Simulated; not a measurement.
# B2Au: from a guess to a relaxed structure, part 3 of 3

The task: take a trial cell of B2Au to zero force and stress.

DFT PBE, scalar-relativistic, plane waves, PAW. Earlier steps stand in the parts before.

**4. Final relaxation**

The end of the coarse run is made exact in the group found at a tolerance of 0.06 Å and reduced to its primitive cell.

Contents of input.yaml:

```yaml
crystal:
  lattice:
    - [4.2279748724, 0.0, 0.0]
    - [0.0, 4.2279748724, 0.0]
    - [0.0, 0.0, 4.1895546083]
  atoms:
    - { symbol: B, position: [0.2920829221, 0.0, 0.5] }
    - { symbol: B, position: [0.7079170779, 0.0, 0.5] }
    - { symbol: B, position: [0.0, 0.2920829221, 0.5] }
    - { symbol: B, position: [0.0, 0.7079170779, 0.5] }
    - { symbol: Au, position: [0.5, 0.0, 0.0] }
    - { symbol: Au, position: [0.0, 0.5, 0.0] }
basis:
  ecutwfc: 420
kpoints:
  mp_grid: { grid: [10, 10, 10] }
hamiltonian:
  xc: pbe
scf:
  occupations: { method: gaussian, width: 0.1 }
output:
  forces: true
  stress: true
  eigenvalues: true
relax:
  adjacent_minimum: "off"
  f_tol: 0.01
  max_steps: 80
  cell: { stress_tol: 0.05 }
```

On the command line:

```
$ dft run input.yaml --threads 1 --pin off --max-ram 2560MiB --backend cpu --events-out ev --progress --plain --runs-dir out
```

Standard output:

```text
Warning: RAYON_NUM_THREADS=1 ignored (pool sized by the plan → 1); use --threads N
Engine: dft, x86_64-unknown-linux-gnu
Pseudopotentials: kind: paw
Pseudopotential: B, paw, valence charge 3, recommended cutoff 420 eV (normal), B.paw
Pseudopotential: Au, paw, valence charge 19, recommended cutoff 420 eV (normal), Au.paw
Functional definition: PBE
  parameter kappa = 0.804
  parameter beta = 0.06672455060314922
  exchange = pbe_x(kappa = kappa, mu = beta*pi^2/3)
  correlation = pbe_c(beta = beta)
Crystal: 6 atoms, lattice volume = 74.892 Å³
Basis set: ecut = 420 eV, 1419 PW (Γ), exchange–correlation on 60×60×60 points (8 copies of the dense FFT grid, shifted against one another)
Bands: 31, of which v1, the nominal top of the filled ones, is band 25 counted from 1 (24 counted from 0)
Symmetry: 16 space group operations
Space group: P4/mmm (ITA 123), of the structure as read, at distance tolerance 4.2e-5 Å
k-points: 126 of 1000
Non-local potential: B, projectors of the file, l = 0: 2, l = 1: 2, l = 2: 1
Non-local potential: Au, projectors of the file, l = 0: 3, l = 1: 2, l = 2: 2, l = 3: 1
PAW form: soft (Blöchl's): semilocal exchange-correlation on the pseudo side does not see the compensation charge
PAW one-centre angular grid: B, 110 points (default); XC on 64 Gauss nodes
PAW one-centre angular grid: Au, 590 points (default); XC on 64 Gauss nodes
Initial density: superposition of atomic densities (neutral atoms: chi_scale 0, normalization atom), corrected by the library's trained network
Initial wavefunctions: pseudopotential atomic-orbital guess
Functional: x = pbe(κ = 0.804, μ = 0.2195149727645171), c = pbe(β = 0.06672455060314922)
SCF iter   1: F=—  HF=-26918.930931 eV  |F-HF|=—  |Δ(HF+E_count)|=         —  Δρ=6.57e-3  dr2=5.57e-2  ethr=1.77e-3  ⟨swp⟩=5.6  Hψ=16072  notcnv=0  defer=4
preconditioner: auto → LDOS  [metal: Δε(μ)=0.004 eV  Ē_g=8.953 eV  σ=0.100 eV  W_gap=0.02  n_scr=18 (ndim 8)  ℏωp=25.0 eV  f_vac=0.031  D(μ)=3.60/eV (n_scr^D=26)  β→1.0]
SCF iter   2: F=—  HF=-26918.923491 eV  |F-HF|=—  |Δ(HF+E_count)|=   7.44e-3  Δρ=2.06e-3  dr2=3.66e-3  ethr=1.11e-4  ⟨swp⟩=2.1  Hψ=6768  notcnv=0  defer=11
SCF iter   3: F=—  HF=-26918.923104 eV  |F-HF|=—  |Δ(HF+E_count)|=   3.88e-4  Δρ=1.70e-3  dr2=2.10e-3  ethr=7.33e-6  ⟨swp⟩=2.0  Hψ=6660  notcnv=0  defer=11
SCF iter   4: F=—  HF=-26918.922609 eV  |F-HF|=—  |Δ(HF+E_count)|=   4.95e-4  Δρ=2.78e-4  dr2=2.87e-5  ethr=4.19e-6  ⟨swp⟩=2.5  Hψ=6758  notcnv=0  defer=11
SCF iter   5: F=—  HF=-26918.922626 eV  |F-HF|=—  |Δ(HF+E_count)|=   1.70e-5  Δρ=1.02e-4  dr2=3.24e-6  ethr=5.74e-8  ⟨swp⟩=2.0  Hψ=5887  notcnv=0  defer=11
SCF iter   6: F=—  HF=-26918.922628 eV  |F-HF|=—  |Δ(HF+E_count)|=   2.06e-6  Δρ=3.62e-5  dr2=2.18e-7  ethr=6.48e-9  ⟨swp⟩=2.0  Hψ=5726  notcnv=0  defer=11
SCF iter   7: F=-26918.922628 eV  HF=-26918.922628 eV  |F-HF|=5.80e-9  |Δ(HF+E_count)|=   3.88e-7  Δρ=6.24e-6  dr2=1.33e-8  ethr=2.00e-10  ⟨swp⟩=8.3  Hψ=15963  notcnv=0
SCF 1 converged in 7 iterations: F = -26918.922628 eV  dr2 = 1.33e-8
relax step   1: F+E_penalty+E_count = -26918.92262814 eV  Δ(F+E_penalty+E_count) = +0.000e0 eV  max|allowed force component| = 3.171e-1 eV/Å  Δτ_max = 0.0000 Å  P = +0.289 GPa  Ω = 74.892 Å³  (7 SCF iters, dr2 threshold 1.00e-7 eV, accepted)
Crystal: 6 atoms, lattice volume = 74.976 Å³
Initial density: handed on by an earlier stage of this run
Initial wavefunctions: those handed on with the density
iter 1 solved again at ethr=4.19e-6 eV; its pass at ethr=3.10e-3 eV (dr2=2.10e-3 eV) is discarded
SCF iter   1: F=—  HF=-26918.928787 eV  |F-HF|=—  |Δ(HF+E_count)|=         —  Δρ=1.45e-3  dr2=2.22e-3  ethr=4.19e-6  ⟨swp⟩=2.0  Hψ=17698  notcnv=0
preconditioner: auto → LDOS  [metal: Δε(μ)=0.007 eV  Ē_g=8.920 eV  σ=0.100 eV  W_gap=0.04  n_scr=18 (ndim 8)  ℏωp=25.0 eV  f_vac=0.026  D(μ)=3.67/eV (n_scr^D=30)  β→1.0]
SCF iter   2: F=—  HF=-26918.928169 eV  |F-HF|=—  |Δ(HF+E_count)|=   6.18e-4  Δρ=7.16e-4  dr2=3.23e-4  ethr=4.19e-6  ⟨swp⟩=2.0  Hψ=5941  notcnv=0
SCF iter   3: F=—  HF=-26918.928145 eV  |F-HF|=—  |Δ(HF+E_count)|=   2.40e-5  Δρ=2.14e-4  dr2=4.41e-5  ethr=6.46e-7  ⟨swp⟩=2.0  Hψ=5978  notcnv=0
SCF iter   4: F=—  HF=-26918.928139 eV  |F-HF|=—  |Δ(HF+E_count)|=   5.08e-6  Δρ=6.94e-5  dr2=2.96e-6  ethr=8.82e-8  ⟨swp⟩=2.5  Hψ=5351  notcnv=0
SCF iter   5: F=-26918.928139 eV  HF=-26918.928139 eV  |F-HF|=3.77e-8  |Δ(HF+E_count)|=   3.27e-7  Δρ=2.61e-5  dr2=2.53e-7  ethr=1.20e-9  ⟨swp⟩=6.2  Hψ=16411  notcnv=0
SCF 2 converged in 5 iterations: F = -26918.928139 eV  dr2 = 2.53e-7
relax step   2: F+E_penalty+E_count = -26918.92813909 eV  Δ(F+E_penalty+E_count) = -5.511e-3 eV  max|allowed force component| = 2.329e-1 eV/Å  Δτ_max = 0.0041 Å  P = +0.011 GPa  Ω = 74.976 Å³  energy of the carried Pulay correction = -8.164e-5 eV  (5 SCF iters, dr2 threshold 6.00e-7 eV, accepted)
Crystal: 6 atoms, lattice volume = 74.788 Å³
iter 1 solved again at ethr=1.63e-5 eV; its pass at ethr=3.10e-3 eV (dr2=8.14e-3 eV) is discarded
SCF iter   1: F=—  HF=-26918.935754 eV  |F-HF|=—  |Δ(HF+E_count)|=         —  Δρ=3.19e-3  dr2=8.37e-3  ethr=1.63e-5  ⟨swp⟩=2.4  Hψ=16895  notcnv=0
preconditioner: auto → LDOS  [metal: Δε(μ)=0.003 eV  Ē_g=8.924 eV  σ=0.100 eV  W_gap=0.02  n_scr=18 (ndim 8)  ℏωp=25.0 eV  f_vac=0.025  D(μ)=3.57/eV (n_scr^D=26)  β→1.0]
SCF iter   2: F=—  HF=-26918.932745 eV  |F-HF|=—  |Δ(HF+E_count)|=   3.01e-3  Δρ=1.81e-3  dr2=1.75e-3  ethr=1.63e-5  ⟨swp⟩=2.0  Hψ=6061  notcnv=0
SCF iter   3: F=—  HF=-26918.932588 eV  |F-HF|=—  |Δ(HF+E_count)|=   1.58e-4  Δρ=4.51e-4  dr2=5.36e-5  ethr=3.49e-6  ⟨swp⟩=2.0  Hψ=5934  notcnv=0
SCF iter   4: F=—  HF=-26918.932625 eV  |F-HF|=—  |Δ(HF+E_count)|=   3.74e-5  Δρ=1.28e-4  dr2=5.10e-6  ethr=1.07e-7  ⟨swp⟩=2.0  Hψ=5978  notcnv=0
SCF iter   5: F=-26918.932627 eV  HF=-26918.932627 eV  |F-HF|=3.24e-7  |Δ(HF+E_count)|=   2.29e-6  Δρ=3.39e-5  dr2=5.72e-7  ethr=1.20e-9  ⟨swp⟩=7.0  Hψ=17807  notcnv=0
SCF 3 converged in 5 iterations: F = -26918.932627 eV  dr2 = 5.72e-7
relax step   3: F+E_penalty+E_count = -26918.93262694 eV  Δ(F+E_penalty+E_count) = -4.488e-3 eV  max|allowed force component| = 3.454e-2 eV/Å  Δτ_max = 0.0102 Å  P = +0.251 GPa  Ω = 74.788 Å³  energy of the carried Pulay correction = +1.005e-4 eV  (5 SCF iters, dr2 threshold 6.00e-7 eV, accepted)
Crystal: 6 atoms, lattice volume = 75.011 Å³
iter 1 solved again at ethr=3.07e-6 eV; its pass at ethr=3.10e-3 eV (dr2=1.53e-3 eV) is discarded
SCF iter   1: F=—  HF=-26918.932922 eV  |F-HF|=—  |Δ(HF+E_count)|=         —  Δρ=9.74e-4  dr2=1.64e-3  ethr=3.07e-6  ⟨swp⟩=2.2  Hψ=17168  notcnv=0
preconditioner: auto → LDOS  [metal: Δε(μ)=0.013 eV  Ē_g=8.913 eV  σ=0.100 eV  W_gap=0.07  n_scr=18 (ndim 8)  ℏωp=25.0 eV  f_vac=0.026  D(μ)=3.60/eV (n_scr^D=26)  β→1.0]
SCF iter   2: F=—  HF=-26918.932584 eV  |F-HF|=—  |Δ(HF+E_count)|=   3.38e-4  Δρ=3.59e-4  dr2=1.27e-4  ethr=3.07e-6  ⟨swp⟩=2.1  Hψ=5406  notcnv=0
SCF iter   3: F=—  HF=-26918.932570 eV  |F-HF|=—  |Δ(HF+E_count)|=   1.35e-5  Δρ=1.59e-4  dr2=2.66e-5  ethr=2.54e-7  ⟨swp⟩=2.0  Hψ=5977  notcnv=0
SCF iter   4: F=—  HF=-26918.932564 eV  |F-HF|=—  |Δ(HF+E_count)|=   5.92e-6  Δρ=2.32e-5  dr2=2.56e-7  ethr=5.33e-8  ⟨swp⟩=2.0  Hψ=5890  notcnv=0
SCF iter   5: F=-26918.932564 eV  HF=-26918.932564 eV  |F-HF|=2.22e-8  |Δ(HF+E_count)|=   3.75e-9  Δρ=1.17e-5  dr2=6.12e-8  ethr=3.75e-10  ⟨swp⟩=5.3  Hψ=15948  notcnv=0
SCF 4 converged in 5 iterations: F = -26918.932564 eV  dr2 = 6.12e-8
relax step   4: F+E_penalty+E_count = -26918.93256404 eV  Δ(F+E_penalty+E_count) = +6.290e-5 eV  max|allowed force component| = 5.103e-3 eV/Å  Δτ_max = 0.0012 Å  P = -0.148 GPa  Ω = 75.011 Å³  energy of the carried Pulay correction = -1.162e-4 eV  (5 SCF iters, dr2 threshold 1.87e-7 eV, accepted)
Crystal: 6 atoms, lattice volume = 74.922 Å³
iter 1 solved again at ethr=5.92e-7 eV; its pass at ethr=3.10e-3 eV (dr2=2.96e-4 eV) is discarded
SCF iter   1: F=—  HF=-26918.932764 eV  |F-HF|=—  |Δ(HF+E_count)|=         —  Δρ=4.07e-4  dr2=3.14e-4  ethr=5.92e-7  ⟨swp⟩=2.0  Hψ=16860  notcnv=0
preconditioner: auto → LDOS  [metal: Δε(μ)=0.010 eV  Ē_g=8.911 eV  σ=0.100 eV  W_gap=0.05  n_scr=18 (ndim 8)  ℏωp=25.0 eV  f_vac=0.025  D(μ)=3.61/eV (n_scr^D=26)  β→1.0]
SCF iter   2: F=—  HF=-26918.932709 eV  |F-HF|=—  |Δ(HF+E_count)|=   5.50e-5  Δρ=1.33e-4  dr2=2.23e-5  ethr=5.92e-7  ⟨swp⟩=1.4  Hψ=4016  notcnv=0
SCF iter   3: F=—  HF=-26918.932700 eV  |F-HF|=—  |Δ(HF+E_count)|=   9.04e-6  Δρ=3.72e-5  dr2=1.32e-6  ethr=4.47e-8  ⟨swp⟩=1.8  Hψ=4436  notcnv=0
SCF iter   4: F=-26918.932700 eV  HF=-26918.932700 eV  |F-HF|=2.33e-8  |Δ(HF+E_count)|=   2.10e-7  Δρ=1.33e-5  dr2=7.18e-8  ethr=1.72e-10  ⟨swp⟩=6.0  Hψ=17592  notcnv=0
SCF 5 converged in 4 iterations: F = -26918.932700 eV  dr2 = 7.18e-8
relax step   5: F+E_penalty+E_count = -26918.93269951 eV  Δ(F+E_penalty+E_count) = -1.355e-4 eV  max|allowed force component| = 3.152e-3 eV/Å  Δτ_max = 0.0002 Å  P = +0.008 GPa  Ω = 74.922 Å³  energy of the carried Pulay correction = -2.970e-5 eV  (4 SCF iters, dr2 threshold 8.58e-8 eV, accepted)
Initial wavefunctions: pseudopotential atomic-orbital guess (no wavefunctions were taken with the density)
iter 1 solved again at ethr=7.24e-8 eV; its pass at ethr=3.10e-3 eV (dr2=3.62e-5 eV) is discarded
SCF iter   1: F=—  HF=-26918.932651 eV  |F-HF|=—  |Δ(HF+E_count)|=         —  Δρ=9.63e-5  dr2=2.26e-7  ethr=7.24e-8  ⟨swp⟩=3.8  Hψ=26094  notcnv=0
preconditioner: auto → LDOS  [metal: Δε(μ)=0.011 eV  Ē_g=8.913 eV  σ=0.100 eV  W_gap=0.06  n_scr=18 (ndim 8)  ℏωp=25.0 eV  f_vac=0.025  D(μ)=3.60/eV (n_scr^D=26)  β→1.0]
SCF iter   2: F=—  HF=-26918.932747 eV  |F-HF|=—  |Δ(HF+E_count)|=   9.67e-5  Δρ=8.24e-6  dr2=3.97e-8  ethr=4.52e-10  ⟨swp⟩=2.3  Hψ=6987  notcnv=0
SCF iter   3: F=—  HF=-26918.932747 eV  |F-HF|=—  |Δ(HF+E_count)|=   2.14e-8  Δρ=4.01e-6  dr2=8.00e-9  ethr=7.93e-11  ⟨swp⟩=2.0  Hψ=6858  notcnv=0
SCF iter   4: F=—  HF=-26918.932747 eV  |F-HF|=—  |Δ(HF+E_count)|=   1.09e-8  Δρ=1.40e-6  dr2=6.28e-10  ethr=1.60e-11  ⟨swp⟩=2.4  Hψ=6274  notcnv=0
SCF iter   5: F=-26918.932747 eV  HF=-26918.932747 eV  |F-HF|=2.33e-10  |Δ(HF+E_count)|=   2.36e-9  Δρ=3.97e-7  dr2=4.77e-11  ethr=1.00e-12  ⟨swp⟩=3.6  Hψ=16643  notcnv=0
SCF 6 converged in 5 iterations: F = -26918.932747 eV  dr2 = 4.77e-11
relax step   6: F+E_penalty+E_count = -26918.93274723 eV  Δ(F+E_penalty+E_count) = -4.772e-5 eV  max|allowed force component| = 3.261e-3 eV/Å  Δτ_max = 0.0000 Å  P = +0.006 GPa  Ω = 74.922 Å³  stress off target by 8.79e-3 GPa  SCF on the basis re-selected at this cell (its energy is not comparable with the rows above)  (5 SCF iters)
basis re-selected at this cell: Δ(F+E_penalty+E_count) = -4.772e-5 eV, ΔP = -0.001 GPa vs the last step (what re-selecting the basis moved, of the pressure what is left beyond the Pulay correction that the steps carried, after the strain that the cell walked since its last selection, with what the two solves' SCF thresholds leave and, on support functions, any second-order correction that the steps lacked; it is no measure of the basis error at this ecutwfc). This SCF's stress stands 8.79e-3 GPa from its target on what of the cell is left free (relax.cell.stress_tol is 5.00e-2 GPa) and its largest allowed force component is 3.26e-3 eV/Å (relax.f_tol is 1.00e-2 eV/Å): within both
SCF converged after 5 iterations
Free energy (F): -26918.932747 eV
Harris-Foulkes:  -26918.932747 eV  (|F-HF|=2.33e-10)
Internal energy: -26918.914741 eV  (E = F + TS)
E sigma→0 (E₀):  -26918.923744 eV
Entropy (-TS):   -0.018006 eV (-3.001 meV/atom)
Fermi energy:    11.901355 eV
--- Per-component energies (eV) ---
  E_band       = -666.517432
  E_kinetic    = 1393.079747
  E_local      = -5199.679584  (includes V_loc(G=0)·N_el)
  E_nonlocal   = 194.629113
  E_hartree    = 2187.818056
  E_xc         = -581.259505
  E_vxc        = -698.628118  (∫ρ·V_xc dr)
  E_paw        = -19726.088036  (= ΣΔE_a)
  E_vpaw       = -731.557325  (= ΣTr[D̂ρ^β])
  E_aug_tail   = 0.002830  (compensation charges beyond the density's cutoff)
  E_ewald      = -5187.417362
  E_smearing   = -0.018006  (= −TS)
  E_closure    = -0.000000  (closes the sum)
  Σ components = -26918.932747   (vs F -26918.932747, Δ=0.00e0)
--- Forces (eV/Å), atoms counted from 1 ---
  atom   1  B      0.00326147    -0.00000000     0.00000000
  atom   2  B     -0.00326147     0.00000000    -0.00000000
  atom   3  B     -0.00000000     0.00326147    -0.00000000
  atom   4  B      0.00000000    -0.00326147     0.00000000
  atom   5  Au     0.00000000    -0.00000000     0.00000000
  atom   6  Au     0.00000000     0.00000000     0.00000000
  max |Σ_I F_I| component: 6.94e-17 eV/Å
--- Stress (GPa, compression-positive) ---
        0.008787      -0.000000       0.000000
       -0.000000       0.008787      -0.000000
        0.000000      -0.000000       0.001381
  P = ⅓ Tr σ = 0.0063 GPa (0.063 kbar)
--- Band table (eV; the first three rows and the last of 126) ---
  k-point 0: bands = ["-93.6685", "-93.6639", "-45.3496", "-45.3370", "-45.0602", "-45.0602", "-44.8954", "-44.8954", "-0.2645", "3.6035", "5.1197", "6.4869", "6.5915", "6.6649", "6.6649", "7.4663", "7.4663", "7.8495", "8.1598", "8.2873", "8.2873", "9.2658", "10.0490", "11.4465", "12.8342", "13.6911", "13.9335", "17.8631", "17.8631", "18.4373", "18.4373"]
  k-point 1: bands = ["-93.6685", "-93.6639", "-45.3497", "-45.3371", "-45.0602", "-45.0602", "-44.8954", "-44.8954", "-0.1860", "3.7156", "5.1882", "6.3751", "6.3751", "6.5004", "6.5660", "7.1659", "7.8282", "7.8282", "8.3167", "8.3167", "8.4645", "9.2647", "10.0496", "10.9903", "12.7860", "13.9693", "14.0646", "17.3890", "17.3890", "18.0664", "18.0664"]
  k-point 2: bands = ["-93.6685", "-93.6639", "-45.3498", "-45.3372", "-45.0602", "-45.0602", "-44.8954", "-44.8954", "0.0399", "4.0501", "5.3899", "5.9715", "5.9715", "6.0302", "6.5365", "6.7041", "8.1281", "8.1281", "8.4059", "8.7232", "8.7232", "9.2592", "9.9376", "10.0512", "12.6615", "14.0181", "15.0630", "16.1439", "16.1439", "18.3732", "18.3732"]
  k-point 125: bands = ["-93.6662", "-93.6662", "-45.3439", "-45.3439", "-45.0939", "-45.0124", "-44.9439", "-44.8628", "1.9132", "3.9400", "3.9400", "5.6706", "5.8001", "5.8001", "6.7680", "6.7680", "7.9545", "8.2807", "8.4143", "8.4143", "8.4867", "8.9617", "10.8851", "11.4613", "11.4613", "12.2582", "12.2582", "12.8905", "19.7164", "20.0953", "20.6881"]
--- Relaxed structure (5 steps of the walk, 5 accepted, 1 SCFs on fresh bases) ---
  F+E_penalty+E_count = -26918.93274723 eV   max|allowed force component| = 3.261e-3 eV/Å   (the final SCF, on the basis selected at the relaxed cell)
  cell:  # Å, volume = 74.9221 Å³
    - [4.216671581916765, 5.31244801715032e-34, -4.056778485823881e-33]
    - [4.829498197409382e-34, 4.216671581916765, -2.0766842248860345e-33]
    - [-4.019913909868614e-33, -2.0578130729089335e-33, 4.213767118137282]
  atoms:
    - { symbol: B, position: [0.2951489114657587, 3.421150028015078e-34, 0.5] }
    - { symbol: B, position: [0.7048510885342413, 3.307269860647031e-34, 0.5] }
    - { symbol: B, position: [-6.197187375160432e-20, 0.2951489114657588, 0.5] }
    - { symbol: B, position: [-6.197187375160453e-20, 0.7048510885342414, 0.5] }
    - { symbol: Au, position: [0.5, -2.2301532776242532e-35, -1.470225590592837e-35] }
    - { symbol: Au, position: [-6.197187375160538e-20, 0.5, -9.393731445238166e-35] }
```

Wall time 73 s (1 thread of Intel Xeon at 2.80GHz (Skylake/Cascade Lake), shared host); peak memory 0.56 GiB.

Step by step:

```
step  E - E(step 1) (eV/cell)  largest force component (eV/Å)  pressure (GPa)  volume (Å³)
   1                   0.0000                          0.3171            0.29        74.89
   2                  -0.0055                          0.2329            0.01        74.98
   3                  -0.0100                          0.0345            0.25        74.79
   4                  -0.0099                          0.0051           -0.15        75.01
   5                  -0.0101                          0.0032            0.01        74.92
   6                  -0.0101                          0.0033            0.01        74.92
```

Step 1 is the start. Step 6 repeats the geometry before it on a plane-wave basis chosen anew for that cell, so its energy need not be comparable with the rows above.

|  | before | after | change |
| --- | --- | --- | --- |
| a (Å) | 4.228 | 4.217 | -0.3 % |
| b (Å) | 4.228 | 4.217 | -0.3 % |
| c (Å) | 4.190 | 4.214 | +0.6 % |
| volume (Å³/atom) | 12.48 | 12.49 | 0.0 % |
| shortest distance (Å) | 1.746 | 1.728 | -1.1 % |
| space group (0.01 Å) | P4/mmm | P4/mmm | same |

The run keeps the 16 symmetry operations of the start, so it could not have lowered the symmetry.

**5. Changing settings: xc_grid 2, mp_grid.grid [5, 5, 5], mp_grid.shift [0.5, 0.5, 0.5]**

Contents of input.yaml:

```yaml
crystal:
  lattice:
    - [4.2166715819, 0.0, 0.0]
    - [0.0, 4.2166715819, 0.0]
    - [0.0, 0.0, 4.2137671181]
  atoms:
    - { symbol: B, position: [0.2951489115, 0.0, 0.5] }
    - { symbol: B, position: [0.7048510885, 0.0, 0.5] }
    - { symbol: B, position: [0.0, 0.2951489115, 0.5] }
    - { symbol: B, position: [0.0, 0.7048510885, 0.5] }
    - { symbol: Au, position: [0.5, 0.0, 0.0] }
    - { symbol: Au, position: [0.0, 0.5, 0.0] }
basis:
  ecutwfc: 420
  xc_grid: 2
kpoints:
  mp_grid: { grid: [5, 5, 5], shift: [0.5, 0.5, 0.5] }
hamiltonian:
  xc: pbe
scf:
  occupations: { method: gaussian, width: 0.1 }
output:
  forces: true
  eigenvalues: true
  stress: true
```

On the command line:

```
$ dft run input.yaml --threads 1 --pin off --max-ram 2560MiB --backend cpu --events-out ev --progress --plain --runs-dir out
```

Standard output, shortened:

```text
Warning: RAYON_NUM_THREADS=1 ignored (pool sized by the plan → 1); use --threads N
[...]
[... 4 set-up lines as earlier in the session ...]
[...]
Crystal: 6 atoms, lattice volume = 74.922 Å³
[...]
  atom   3  B     -0.00000000    -0.12207200     0.00000000
  atom   4  B      0.00000000     0.12207200     0.00000000
  atom   5  Au    -0.00000000    -0.00000000     0.00000000
  atom   6  Au     0.00000000     0.00000000     0.00000000
[...]
--- Stress (GPa, compression-positive) ---
       -0.061003       0.000000       0.000000
        0.000000      -0.061003       0.000000
        0.000000       0.000000       0.106917
  P = ⅓ Tr σ = -0.0050 GPa (-0.050 kbar)
--- Band table (eV; the first three rows and the last of 18) ---
[...]
```

Run time: 1.9 s. Hardware: 1 thread of Intel Xeon at 2.80GHz (Skylake/Cascade Lake), shared host; peak memory 0.39 GiB.

```csv
run,ending,energy change,pressure (GPa),gap (eV),force (eV/Å),cycles,time
step 4,converged,0,0.0,0.00,0.00,-,73 s
variant,converged,-0.6 meV/atom,0.0,0.00,0.12,7,1.9 s
```

Changing the k-point mesh moves the energy by -0.6 meV/atom, and the largest force goes from 0.00 to 0.12 eV/Å. The energy is not variational in the mesh, so the sign tells nothing.

**6. What came out**

What follows sums up all 3 parts.

| quantity | value |
| --- | --- |
| symmetry at the end (tolerance 0.05 Å) | space group P4/mmm (No. 123) |
| conventional cell | a = 4.217 Å, b = 4.217 Å, c = 4.214 Å, α = 90.00°, β = 90.00°, γ = 90.00° |
| volume | 12.49 Å³/atom |
| energy over the elements | +0.56 eV/atom |
| gap on the mesh | none (metal) |

In words: The space group P4/mmm (No. 123) is kept, at nearly the size of the first guess. The formation energy is positive, so the separate elements lie lower. No finished test with a distortion of lower symmetry is shown, so the end may be a saddle point. Spin-orbit coupling is left out for Au.
